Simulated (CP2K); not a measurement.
# BSiH4SF (SMILES FB([SiH3])S) at GFN2-xTB

Aim: the energy difference between two shapes of BSiH4SF at GFN2-xTB, from 2 runs. 

The calculation is run with CP2K 2026.2.

3 further runs of the same task are left out: 2 that didn't finish, 1 set aside as unsound or not needed.

## (1) Starting point

BSiH4SF: 8 atoms, total charge 0, spin state singlet. As SMILES, `FB([SiH3])S`. Geometry: relaxed at GFN2-xTB. This is one conformer, not always the lowest.

Bond lengths: F1–B2 1.330 Å, B2–Si3 1.983 Å, B2–S4 1.795 Å, Si3–H5 1.465 Å, Si3–H6 1.467 Å, Si3–H7 1.467 Å, S4–H8 1.332 Å. Angles: F1–B2–Si3 121.4°, F1–B2–S4 115.2°, Si3–B2–S4 123.4°, B2–Si3–H5 112.4°, B2–Si3–H6 111.7°, B2–Si3–H7 111.5°, B2–S4–H8 97.4°, H5–Si3–H6 107.2°, H5–Si3–H7 107.1°, H6–Si3–H7 106.7°.

## (2) Energy and gradient at GFN2-xTB

Input file calc.inp:

```
&GLOBAL
  PROJECT_NAME calc
  RUN_TYPE ENERGY_FORCE
  PRINT_LEVEL MEDIUM
&END

&FORCE_EVAL
  METHOD QUICKSTEP
  &DFT
    # Quickstep
    &QS
      METHOD XTB
      EPS_DEFAULT 1.0E-10
      &XTB
        GFN_TYPE TBLITE
        &TBLITE
          METHOD GFN2
        &END
        CHECK_ATOMIC_CHARGES F
      &END
    &END
    &POISSON
      PERIODIC NONE
      POISSON_SOLVER ANALYTIC
    &END
    &SCF
      SCF_GUESS ATOMIC
      EPS_SCF 1.0E-07
      MAX_SCF 150
      ADDED_MOS 8
      &DIAGONALIZATION
        ALGORITHM STANDARD
      &END
      &MIXING
        METHOD DIRECT_P_MIXING
        ALPHA 0.4
      &END
    &END
    &PRINT
      &MOMENTS
        PERIODIC F
        REFERENCE COM
        MAX_MOMENT 1
      &END
      &MO ON
        ENERGIES T
        OCCUPATION_NUMBERS T
        NDIGITS 6
        &EACH
          QS_SCF 0
        &END
        ADD_LAST NUMERIC
      &END
      &HIRSHFELD OFF
      &END
    &END
  &END
  # structure
  &SUBSYS
    # box in angstrom
    &CELL
      ABC 15.4 16.9 15.3
      PERIODIC NONE
    &END
    &COORD
      UNIT bohr
      F     -0.7133527    -1.6802311     3.1124167
      B     -0.5393278    -1.0721739     0.6798101
      Si     1.1056032     2.1081785    -0.4238278
      S     -1.8801830    -3.3237448    -1.4735706
      H      1.1116692     2.3897099    -3.1778957
      H     -0.1674675     4.3370537     0.6256316
      H      3.7461742     2.2296501     0.4136233
      H     -2.6630965    -4.9884612     0.2437936
    &END
    &TOPOLOGY
      &CENTER_COORDINATES
      &END
    &END
  &END
  &PRINT
    &FORCES ON
    &END
  &END
&END
```

Launch:

```sh
OMP_NUM_THREADS=1 cp2k.psmp calc.inp > calc.out
```

Output (excerpt; [...] marks lines left out):

```text
CP2K| version string:                                       CP2K version 2026.2
[...]
 GLOBAL| Method name                                                        CP2K
[...]
 GLOBAL| Run type                                                   ENERGY_FORCE
[...]
                             - Atoms:                                          8
[...]
                             - Spherical basis functions:                     30
[...]
 Number of electrons:                                                         24
[...]
  *** SCF run converged in    17 steps ***
[...]
  Fermi energy:                                                -0.30041074738010
[...]
 TB_DIPOLE| Moment [Debye]          0.11256769       0.25209367      -0.30797410
 TB_DIPOLE| Derivative [a.u.]       0.00000000       0.00000000       0.00000000
[...]
 ENERGY| Total FORCE_EVAL ( QS ) energy [hartree]            -13.029370059531269
 FORCES| Atomic forces [hartree/bohr]
 FORCES|   Atom     x               y               z               |f|
 FORCES|      1 -1.31107672E-05 -9.28791982E-06  1.87418237E-04   1.88105697E-04
 FORCES|      2  1.15784331E-04  1.92807134E-04 -1.62152486E-04   2.77261665E-04
 FORCES|      3 -9.76309689E-06 -8.36892270E-05  9.49281144E-05   1.26927348E-04
 FORCES|      4 -1.46935753E-04 -2.81066761E-04 -6.95635188E-06   3.17233401E-04
 FORCES|      5 -4.02081130E-05  5.33349674E-05 -1.20612407E-04   1.37871911E-04
 FORCES|      6 -9.58062882E-05  6.11209569E-05  2.04252682E-05   1.15463448E-04
 FORCES|      7  1.83138546E-04  2.84095164E-06  6.78378328E-05   1.95319660E-04
 FORCES|      8  6.90114180E-06  6.39398979E-05 -8.08882077E-05   1.03338465E-04
 FORCES| Sum    -4.18874733E-17  5.57415442E-17 -1.12892551E-17
 FORCES| Total atomic force                                       7.06337557E-17
[...]
```

Wall time 0.49 s (1 thread of Arm Neoverse N1, shared host); peak memory 0.14 GiB.

## (3) The distorted shape

Input file mol.inp:

```
&GLOBAL
  PROJECT_NAME mol
  RUN_TYPE ENERGY_FORCE
  PRINT_LEVEL MEDIUM
&END GLOBAL

&FORCE_EVAL
  METHOD QS
  &DFT
    CHARGE 0
    MULTIPLICITY 1
    ! Quickstep
    &QS
      METHOD XTB
      EPS_DEFAULT 1.0E-10
      &XTB
        GFN_TYPE TBLITE
        &TBLITE
          METHOD GFN2
        &END TBLITE
        CHECK_ATOMIC_CHARGES F
      &END XTB
    &END QS
    &POISSON
      PERIODIC NONE
      POISSON_SOLVER ANALYTIC
    &END POISSON
    ! SCF settings
    &SCF
      SCF_GUESS ATOMIC
      EPS_SCF 1.0E-07
      MAX_SCF 150
      ADDED_MOS 8
      &DIAGONALIZATION
        ALGORITHM STANDARD
      &END DIAGONALIZATION
      &MIXING
        METHOD DIRECT_P_MIXING
        ALPHA 0.4
      &END MIXING
    &END SCF
    &PRINT
      &MOMENTS
        PERIODIC F
        REFERENCE COM
        MAX_MOMENT 1
      &END MOMENTS
      &MO ON
        ENERGIES T
        OCCUPATION_NUMBERS T
        NDIGITS 6
        &EACH
          QS_SCF 0
        &END EACH
        ADD_LAST NUMERIC
      &END MO
      &HIRSHFELD OFF
      &END HIRSHFELD
    &END PRINT
  &END DFT
  &SUBSYS
    &CELL
      ABC [angstrom] 15.4 16.9 15.3
      PERIODIC NONE
    &END CELL
    &COORD
      UNIT bohr
      F     -0.7849582    -1.5554506     3.0790158
      B     -0.5328688    -1.0299159     0.7260611
      Si     1.1670930     2.0293674    -0.4222196
      S     -1.8658664    -3.3183364    -1.4743889
      H      1.0637986     2.3533383    -3.1852071
      H     -0.2119951     4.3803360     0.6092061
      H      3.6986759     2.2351284     0.4204678
      H     -2.6619929    -4.9553400     0.2712229
    &END COORD
    &TOPOLOGY
      &CENTER_COORDINATES
      &END CENTER_COORDINATES
    &END TOPOLOGY
  &END SUBSYS
  &PRINT
    &FORCES ON
    &END FORCES
  &END PRINT
&END FORCE_EVAL
```

Launch:

```sh
OMP_NUM_THREADS=1 cp2k.psmp mol.inp > mol.out
```

Output (excerpt; [...] marks lines left out):

```text
CP2K| version string:                                       CP2K version 2026.2
[...]
 GLOBAL| Method name                                                        CP2K
[...]
 GLOBAL| Run type                                                   ENERGY_FORCE
[...]
                             - Atoms:                                          8
[...]
                             - Spherical basis functions:                     30
[...]
 Number of electrons:                                                         24
[...]
  *** SCF run converged in    18 steps ***
[...]
  Fermi energy:                                                -0.29990169766302
[...]
 TB_DIPOLE| Moment [Debye]          0.46018254       0.09507624       0.01611354
 TB_DIPOLE| Derivative [a.u.]       0.00000000       0.00000000       0.00000000
[...]
 ENERGY| Total FORCE_EVAL ( QS ) energy [hartree]            -13.024712913580808
 FORCES| Atomic forces [hartree/bohr]
 FORCES|   Atom     x               y               z               |f|
 FORCES|      1 -4.37132932E-03 -9.42726210E-03  3.59484971E-02   3.74202650E-02
 FORCES|      2 -9.96830619E-04 -1.68880905E-03 -3.61680862E-02   3.62212122E-02
 FORCES|      3 -2.66940976E-02  2.39090426E-02 -6.29001582E-03   3.63838077E-02
 FORCES|      4  1.49283599E-03  1.49837755E-03  5.34599362E-03   5.74920363E-03
 FORCES|      5  1.76160046E-03 -1.06597292E-03  2.60817582E-03   3.32296788E-03
 FORCES|      6  8.91499479E-03 -1.51530736E-02 -5.71574266E-03   1.84868193E-02
 FORCES|      7  2.02556046E-02  1.35409540E-03  5.78080248E-03   2.11078366E-02
 FORCES|      8 -3.62778307E-04  5.73602176E-04 -1.50962430E-03   1.65517162E-03
 FORCES| Sum     3.98986399E-17  1.23490627E-16  1.20129601E-16
 FORCES| Total atomic force                                       1.76841617E-16
[...]
```

Run time: 0.49 s. Hardware: 1 thread of Arm Neoverse N1, shared host; peak memory 0.14 GiB.

## (4) Results

Level: GFN2-xTB.

| quantity | value |
| --- | --- |
| first shape: total energy | -13.02937 Eh |
| first shape: dipole moment (from atomic charges alone) | 0.41 D |
| first shape: HOMO energy | -10.78 eV |
| first shape: LUMO energy | -7.28 eV |
| first shape: HOMO–LUMO gap | 3.50 eV |
| first shape: largest force on an atom | 0.016 eV/Å |
| distorted shape: total energy | -13.02471 Eh |
| distorted shape: dipole moment (from atomic charges alone) | 0.47 D |
| distorted shape: HOMO energy | -10.76 eV |
| distorted shape: LUMO energy | -7.26 eV |
| distorted shape: HOMO–LUMO gap | 3.49 eV |
| distorted shape: largest force on an atom | 1.924 eV/Å |
| energy change with the atoms displaced | 0.127 eV |

In words: With the atoms displaced the energy rises by 0.13 eV (2.9 kcal/mol). The dipole (first shape) comes from point charges on the atoms alone, without atomic dipoles, so it is partial. The dipole (distorted shape) comes from point charges on the atoms alone, without atomic dipoles, so it is partial.
